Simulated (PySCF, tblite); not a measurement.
**C₅H₁₂GeSSi: geometry, infrared bands and NMR shifts**

What infrared bands and NMR shifts should C₅H₁₂GeSSi (`[SiH3]CC1=C[CH2][GeH2][CH2]S1`) show?

Programs: tblite 0.8.0 and PySCF 2.14.0, with density-fitted response routines of our own. Each step states its level of theory. These are calculated values for one molecule in the gas phase, unless marked as measured. Atoms are numbered from 0 throughout.

## (1) The molecule as given

20 atoms, charge 0, multiplicity 1; geometry from: force field or distance geometry start.

Bonds of the start (Å): Si0–C1 1.88, C1–C2 1.52, C2–C3 1.34, C3–C4 1.50, C4–Ge5 1.94, Ge5–C6 1.95, C6–S7 1.81, S7–C2 1.82, Si0–H8 1.47, Si0–H9 1.48, Si0–H10 1.47, C1–H11 1.10, C1–H12 1.11, C3–H13 1.09, C4–H14 1.10, C4–H15 1.11, Ge5–H16 1.56, Ge5–H17 1.55, C6–H18 1.11, C6–H19 1.11.

## (2) Relaxing the molecule with GFN2-xTB

Job settings and geometry (Å):

```
{"job": {"kind": "relax", "xc": "GFN2-xTB", "basis": "xTB"}, "charge": 0, "multiplicity": 1}
Si    -2.540100    -0.579100     0.731700
C     -1.986400     0.501100    -0.705600
C     -0.471500     0.511300    -0.788400
C      0.188900    -0.560400    -1.249800
C      1.689800    -0.641800    -1.241100
Ge     2.364000    -0.188000     0.521100
C      1.186700     1.224600     1.157600
S      0.407900     2.016200    -0.277000
H     -2.021600    -0.035300     1.995600
H     -4.022200    -0.588700     0.783000
H     -2.056900    -1.950300     0.545900
H     -2.424800     0.115100    -1.641400
H     -2.369100     1.525800    -0.514700
H     -0.359300    -1.453600    -1.547100
H      2.021200    -1.654000    -1.520200
H      2.091300     0.082800    -1.977400
H      3.826100     0.334000     0.413900
H      2.277400    -1.417800     1.468500
H      1.776500     1.976600     1.728700
H      0.417200     0.792200     1.835500
```

On the command line:

```bash
> OMP_NUM_THREADS=1 python probes_run.py task.json out
```

This one command runs all jobs of the session in turn.

The log of the run:

```text
step      E/eV     max force
  0    -644.17316    1.273
  1    -644.28731    0.759
  2    -644.33660    0.453
  3    -644.35578    0.352
  4    -644.37163    0.253
  5    -644.37960    0.190
  6    -644.38748    0.246
  7    -644.39488    0.296
  8    -644.40144    0.240
  9    -644.40525    0.148
 10    -644.40729    0.098
 11    -644.40859    0.097
 12    -644.40978    0.106
 13    -644.41096    0.079
 14    -644.41217    0.091
 15    -644.41350    0.088
 16    -644.41506    0.108
 17    -644.41675    0.108
 18    -644.41833    0.089
 19    -644.41979    0.097
 20    -644.42130    0.089
 21    -644.42282    0.106
 22    -644.42417    0.094
 23    -644.42526    0.082
 24    -644.42623    0.073
 25    -644.42731    0.084
 26    -644.42855    0.086
 27    -644.42979    0.074
 28    -644.43096    0.123
 29    -644.43216    0.136
 30    -644.43342    0.100
 31    -644.43455    0.087
 32    -644.43538    0.057
 33    -644.43597    0.069
 34    -644.43656    0.073
 35    -644.43728    0.069
 36    -644.43806    0.063
 37    -644.43876    0.064
 38    -644.43935    0.058
 39    -644.44000    0.058
 40    -644.44079    0.074
 41    -644.44156    0.059
 42    -644.44218    0.059
 43    -644.44273    0.064
 44    -644.44338    0.066
 45    -644.44408    0.062
 46    -644.44463    0.045
 47    -644.44496    0.042
 48    -644.44525    0.049
 49    -644.44562    0.062
 50    -644.44599    0.047
 51    -644.44625    0.032
 52    -644.44641    0.035
 53    -644.44654    0.033
 54    -644.44671    0.038
 55    -644.44690    0.033
 56    -644.44708    0.032
 57    -644.44725    0.033
 58    -644.44744    0.032
 59    -644.44767    0.034
 60    -644.44788    0.032
 61    -644.44804    0.024
 62    -644.44818    0.030
 63    -644.44837    0.038
 64    -644.44866    0.055
 65    -644.44902    0.059
 66    -644.44935    0.051
 67    -644.44964    0.053
 68    -644.44996    0.048
 69    -644.45044    0.068
 70    -644.45122    0.093
 71    -644.45237    0.112
 72    -644.45368    0.099
 73    -644.45480    0.067
 74    -644.45556    0.058
 75    -644.45597    0.065
 76    -644.45651    0.060
 77    -644.45721    0.043
 78    -644.45786    0.057
 79    -644.45847    0.063
 80    -644.45907    0.062
 81    -644.45974    0.053
 82    -644.46041    0.049
 83    -644.46103    0.055
 84    -644.46157    0.061
 85    -644.46196    0.043
 86    -644.46220    0.038
 87    -644.46238    0.039
 88    -644.46256    0.048
 89    -644.46273    0.057
 90    -644.46288    0.029
 91    -644.46300    0.017
 92    -644.46305    0.025
 93    -644.46315    0.034
 94    -644.46325    0.026
 95    -644.46333    0.017
 96    -644.46339    0.016
 97    -644.46343    0.016
 98    -644.46349    0.017
 99    -644.46356    0.018
100    -644.46364    0.017
101    -644.46371    0.018
102    -644.46377    0.018
103    -644.46383    0.018
104    -644.46391    0.020
105    -644.46403    0.026
106    -644.46421    0.039
107    -644.46439    0.039
108    -644.46457    0.027
109    -644.46475    0.029
110    -644.46496    0.037
111    -644.46522    0.038
112    -644.46546    0.033
113    -644.46563    0.022
114    -644.46572    0.022
115    -644.46581    0.022
116    -644.46591    0.025
117    -644.46604    0.019
118    -644.46611    0.019
119    -644.46617    0.020
120    -644.46622    0.013
121    -644.46625    0.012
122    -644.46627    0.011
123    -644.46629    0.010
```

The steps of the relaxation: (not every step is listed)

```
step  energy from step 0 (eV)  largest force (eV/Å)
   0                   0.0000                1.2735
   1                  -0.1141                0.7593
   2                  -0.1634                0.4535
   3                  -0.1826                0.3515
   4                  -0.1985                0.2535
   5                  -0.2064                0.1900
   6                  -0.2143                0.2463
   7                  -0.2217                0.2962
   8                  -0.2283                0.2400
  19                  -0.2466                0.0971
  30                  -0.2603                0.0999
  41                  -0.2684                0.0590
  52                  -0.2732                0.0346
  63                  -0.2752                0.0376
  74                  -0.2824                0.0583
  85                  -0.2888                0.0427
  96                  -0.2902                0.0164
 107                  -0.2912                0.0388
 118                  -0.2929                0.0192
 119                  -0.2930                0.0200
 120                  -0.2931                0.0131
 121                  -0.2931                0.0120
 122                  -0.2931                0.0108
 123                  -0.2931                0.0101
```

Close pairs (by a distance rule), those that changed most:

```
   bond  before (Å)  after (Å)  change (Å)
Ge5–H16       1.556      1.508      -0.048
 C4–Ge5       1.941      1.988      +0.048
Ge5–H17       1.555      1.508      -0.047
 Ge5–C6       1.946      1.981      +0.035
  C2–S7       1.816      1.783      -0.034
 Si0–C1       1.881      1.912      +0.031
  C1–C2       1.517      1.487      -0.030
 C6–H18       1.113      1.088      -0.026
```

The next job starts from the end point, and lists it.

## (3) Harmonic vibrations with GFN2-xTB

Job settings and geometry (Å):

```
{"job": {"kind": "ir", "xc": "GFN2-xTB", "basis": "xTB"}, "charge": 0, "multiplicity": 1}
Si    -2.631422    -0.271057     0.925230
C     -2.001454     0.267681    -0.797545
C     -0.517404     0.356587    -0.824306
C      0.291518    -0.549304    -1.369441
C      1.776160    -0.430718    -1.392456
Ge     2.423873    -0.323858     0.484488
C      1.158298     0.969207     1.290632
S      0.159843     1.789906    -0.008973
H     -2.322310     0.759822     1.915692
H     -4.077410    -0.465366     0.836916
H     -1.957633    -1.520756     1.290223
H     -2.340525    -0.439198    -1.556947
H     -2.425125     1.243804    -1.039058
H     -0.145948    -1.438551    -1.804920
H      2.227847    -1.245498    -1.953987
H      2.066419     0.513312    -1.863621
H      3.849649     0.156537     0.589869
H      2.333856    -1.643532     1.207808
H      1.663390     1.783303     1.805241
H      0.463228     0.498359     1.983943
```

The log of the run:

```text
mode    cm-1     km/mol
  1      40.8      0.19
  2      50.9      0.19
  3      94.6      2.38
  4     124.3      0.10
  5     146.6      3.66
  6     204.5      3.56
  7     248.1      4.01
  8     275.2      4.65
  9     313.2      1.84
 10     393.1     18.33
 11     484.2     22.45
 12     489.9     10.04
 13     507.8     28.97
 14     530.2     17.95
 15     549.6      6.26
 16     564.6      1.19
 17     619.9     92.50
 18     627.2     30.76
 19     648.7     24.99
 20     695.0     26.68
 21     735.5     11.55
 22     743.7     47.56
 23     766.1     95.79
 24     774.2     71.63
 25     783.5    293.44
 26     797.6    242.75
 27     803.0     60.95
 28     804.0    140.63
 29     821.7    261.10
 30    1005.9      5.91
 31    1046.0      9.98
 32    1110.7     11.99
 33    1124.0     49.56
 34    1135.0      6.19
 35    1151.7     41.44
 36    1180.1      5.82
 37    1207.5     50.42
 38    1278.6      9.15
 39    1413.0      0.30
 40    1431.2      2.34
 41    1453.2      2.86
 42    1667.5      8.56
 43    1910.6    341.47
 44    1987.4    495.87
 45    2247.1    265.85
 46    2276.7    260.02
 47    2282.9    343.21
 48    2918.5     16.10
 49    2965.8     15.49
 50    2967.4     40.16
 51    2976.3     19.05
 52    2998.4     20.93
 53    3001.2      9.21
 54    3041.2     56.61
```

Which atoms move in the most intense modes:

```
cm⁻¹  km/mol                                 atoms
 784   293.4  H10 25 %, H8 22 %, Si0 13 %, H9 12 %
 798   242.8            H8 46 %, H9 21 %, H10 14 %
 822   261.1                    H17 49 %, H16 45 %
1911   341.5                    H16 57 %, H17 42 %
1987   495.9                    H17 56 %, H16 42 %
2247   265.9                              H10 96 %
2277   260.0                               H8 95 %
2283   343.2                               H9 95 %
```

## (4) Shielding tensors: PBE0/pcSseg-1

Same as in step 3 but for these lines:

```diff
@@ -1,2 +1,2 @@
-{"job": {"kind": "ir", "xc": "GFN2-xTB", "basis": "xTB"}, "charge": 0, "multiplicity": 1}
+{"job": {"kind": "nmr", "xc": "PBE0", "basis": "pcSseg-1"}, "charge": 0, "multiplicity": 1}
 Si    -2.631422    -0.271057     0.925230
```

Level: GIAO PBE0/pcSseg-1 NMR shielding, non-relativistic, gas phase.

The log of the run:

```text
coarse grid: 75712 points
cycle   1  E = -2961.3019733874  dE =  1.156e-01  |g| = 9.097e-01  |ddm| = 4.287e+00
cycle   2  E = -2961.2744147572  dE =  2.756e-02  |g| = 9.328e-01  |ddm| = 1.098e+00
cycle   3  E = -2961.3762962338  dE = -1.019e-01  |g| = 9.977e-02  |ddm| = 7.279e-01
cycle   4  E = -2961.3780188991  dE = -1.723e-03  |g| = 4.217e-02  |ddm| = 1.797e-01
cycle   5  E = -2961.3784889551  dE = -4.701e-04  |g| = 8.328e-03  |ddm| = 6.556e-02
cycle   6  E = -2961.3785031076  dE = -1.415e-05  |g| = 3.896e-03  |ddm| = 1.201e-02
cycle   7  E = -2961.3785067119  dE = -3.604e-06  |g| = 8.959e-04  |ddm| = 4.833e-03
final grid: 157216 points
cycle   8  E = -2961.3785662081  dE =  2.228e-07  |g| = 1.465e-03  |ddm| = 3.547e-03
cycle   9  E = -2961.3785649675  dE =  1.241e-06  |g| = 2.658e-03  |ddm| = 4.157e-03
cycle  10  E = -2961.3785667371  dE = -1.770e-06  |g| = 1.678e-04  |ddm| = 2.728e-03
cycle  11  E = -2961.3785667437  dE = -6.603e-09  |g| = 2.812e-05  |ddm| = 2.121e-04
cycle  12  E = -2961.3785667438  dE = -1.560e-10  |g| = 5.930e-06  |ddm| = 4.972e-05
converged SCF energy = -2961.3785667438

GIAO shielding tensors (ppm)
atom      isotropic    diamagn.    paramagn.     s11        s22        s33       span
  0 Si     415.839     879.188    -463.349    368.434    414.122    464.962     96.528
  1 C      159.364     250.103     -90.739    137.514    146.734    193.843     56.329
  2 C       37.360     264.099    -226.739    -67.974     44.873    135.181    203.155
  3 C       53.346     253.907    -200.561    -56.236     66.637    149.636    205.872
  4 C      171.800     251.132     -79.332    156.377    174.662    184.360     27.982
  5 Ge    1460.105    2754.256   -1294.151   1322.857   1488.075   1569.383    246.526
  6 C      169.541     252.916     -83.375    149.553    163.318    195.752     46.199
  7 S      500.644    1058.155    -557.511    379.990    440.379    681.562    301.572
  8 H       27.394      29.172      -1.779     23.408     27.784     30.988      7.580
  9 H       27.740      28.418      -0.678     24.290     24.846     34.084      9.795
 10 H       28.141      29.627      -1.485     24.690     27.559     32.176      7.486
 11 H       29.545      31.030      -1.484     24.388     28.340     35.908     11.520
 12 H       29.687      30.167      -0.480     25.372     28.343     35.346      9.974
 13 H       25.249      34.000      -8.751     21.772     25.609     28.366      6.594
 14 H       29.733      29.688       0.045     24.499     27.159     37.540     13.041
 15 H       29.815      30.156      -0.341     25.041     26.298     38.106     13.066
 16 H       27.273      28.810      -1.537     20.158     21.550     40.111     19.952
 17 H       27.841      28.972      -1.131     21.159     22.156     40.210     19.051
 18 H       29.875      30.571      -0.696     23.747     27.669     38.211     14.464
 19 H       29.815      31.906      -2.091     22.560     28.777     38.108     15.547
```

Wall time 1.7 min (1 thread of Arm Neoverse N1, shared host); peak memory 1 GiB.

The references, computed at this level on geometries of the same kind, shield at (ppm): 1H TMS 31.72, 13C TMS 186.9, 29Si TMS 349.2, 33S CS2 504, 73Ge GeMe4 1331. Their shielding less the atom's gives the shift. The references are single molecules in the gas phase. Atoms listed in one row are averaged.

```
      atoms                                                  environment  σ (ppm)  δ (ppm)
         C2                              fully substituted alkene carbon     37.4    149.6
         C3                                                    alkene CH     53.3    133.6
         C1                                 allylic sp3 CH2 bonded to Si    159.4     27.6
         C6                                   sp3 CH2 bonded to Ge and S    169.5     17.4
         C4                                 allylic sp3 CH2 bonded to Ge    171.8     15.1
        H13                                     hydrogen on an alkene CH    25.25     6.47
   H16, H17  hydrogen on a germanium bonded to 2 C, in a 6-membered ring    27.56     4.16
H8, H9, H10                            hydrogen on a silicon bonded to C    27.76     3.96
   H11, H12                  hydrogen on an allylic sp3 CH2 bonded to Si    29.62     2.10
   H14, H15                  hydrogen on an allylic sp3 CH2 bonded to Ge    29.77     1.94
   H18, H19                    hydrogen on an sp3 CH2 bonded to Ge and S    29.85     1.87
        Si0                                     silicon bonded to C, 3 H    415.8    -66.7
        Ge5           germanium bonded to 2 C, 2 H, in a 6-membered ring     1460     -129
         S7                                               sulfide sulfur      501        3
```

Charges from the same density, by scheme (e):

```
atoms  Mulliken    IAO  Hirshfeld  ESP fit
  Si0      0.49   0.60       0.31     0.45
   C1     -0.37  -0.53      -0.16    -0.53
   C2     -0.41  -0.11      -0.02     0.22
   C3     -0.04  -0.17      -0.06    -0.35
   C4     -0.41  -0.50      -0.15    -0.13
  Ge5      0.45   0.64       0.34     0.29
   C6     -0.56  -0.59      -0.16    -0.21
   S7      0.05   0.10       0.01    -0.21
```

Mayer bond orders: Si0–C1 0.89, C1–C2 1.04, C2–C3 1.76, C3–C4 1.06, C4–Ge5 0.93, Ge5–C6 0.89, C6–S7 0.95, S7–C2 1.08.

Ring of atoms C2, C3, C4, Ge5, C6, S7: 

The two faces differ (NICS(1)zz 1.3 and -3.8 ppm).

## (5) Summary of results

```
                                                              quantity                                   value
                             strongest single infrared mode (GFN2-xTB)                   1987 cm⁻¹, 496 km/mol
                                          zero-point energy (GFN2-xTB)                           89.2 kcal/mol
                                13C shifts against TMS (PBE0/pcSseg-1)      149.6, 133.6, 27.6, 17.4, 15.1 ppm
1H shifts against TMS (PBE0/pcSseg-1, means over atoms taken as alike)  6.47, 4.16, 3.96, 2.10, 1.94, 1.87 ppm
                               29Si shifts against TMS (PBE0/pcSseg-1)                               -66.7 ppm
                             73Ge shifts against GeMe4 (PBE0/pcSseg-1)                                -129 ppm
                                33S shifts against CS2 (PBE0/pcSseg-1)                                   3 ppm
```

In words: Over 123 steps the energy fell by 0.293 eV; of the close pairs, Ge5–H16 changed most, 1.556 to 1.508 Å. No mode is imaginary among the 54: a minimum at this level. The strongest single mode, at 1987 cm⁻¹, moves mainly H17 and H16. GFN2-xTB is a fitted tight-binding method: band positions and strengths are rough. Its intensities can rank the bands wrongly. The most deshielded hydrogen is H13 (hydrogen on an alkene CH), at 6.47 ppm: a vinylic proton, deshielded by the sp2 carbon and the C=C anisotropy. At PBE0/pcSseg-1: Shielding is most anisotropic at S7 (span 302 ppm, paramagnetic term -558 ppm). Spin-orbit coupling is left out, which matters for shieldings and couplings at and beside the heavy atoms.
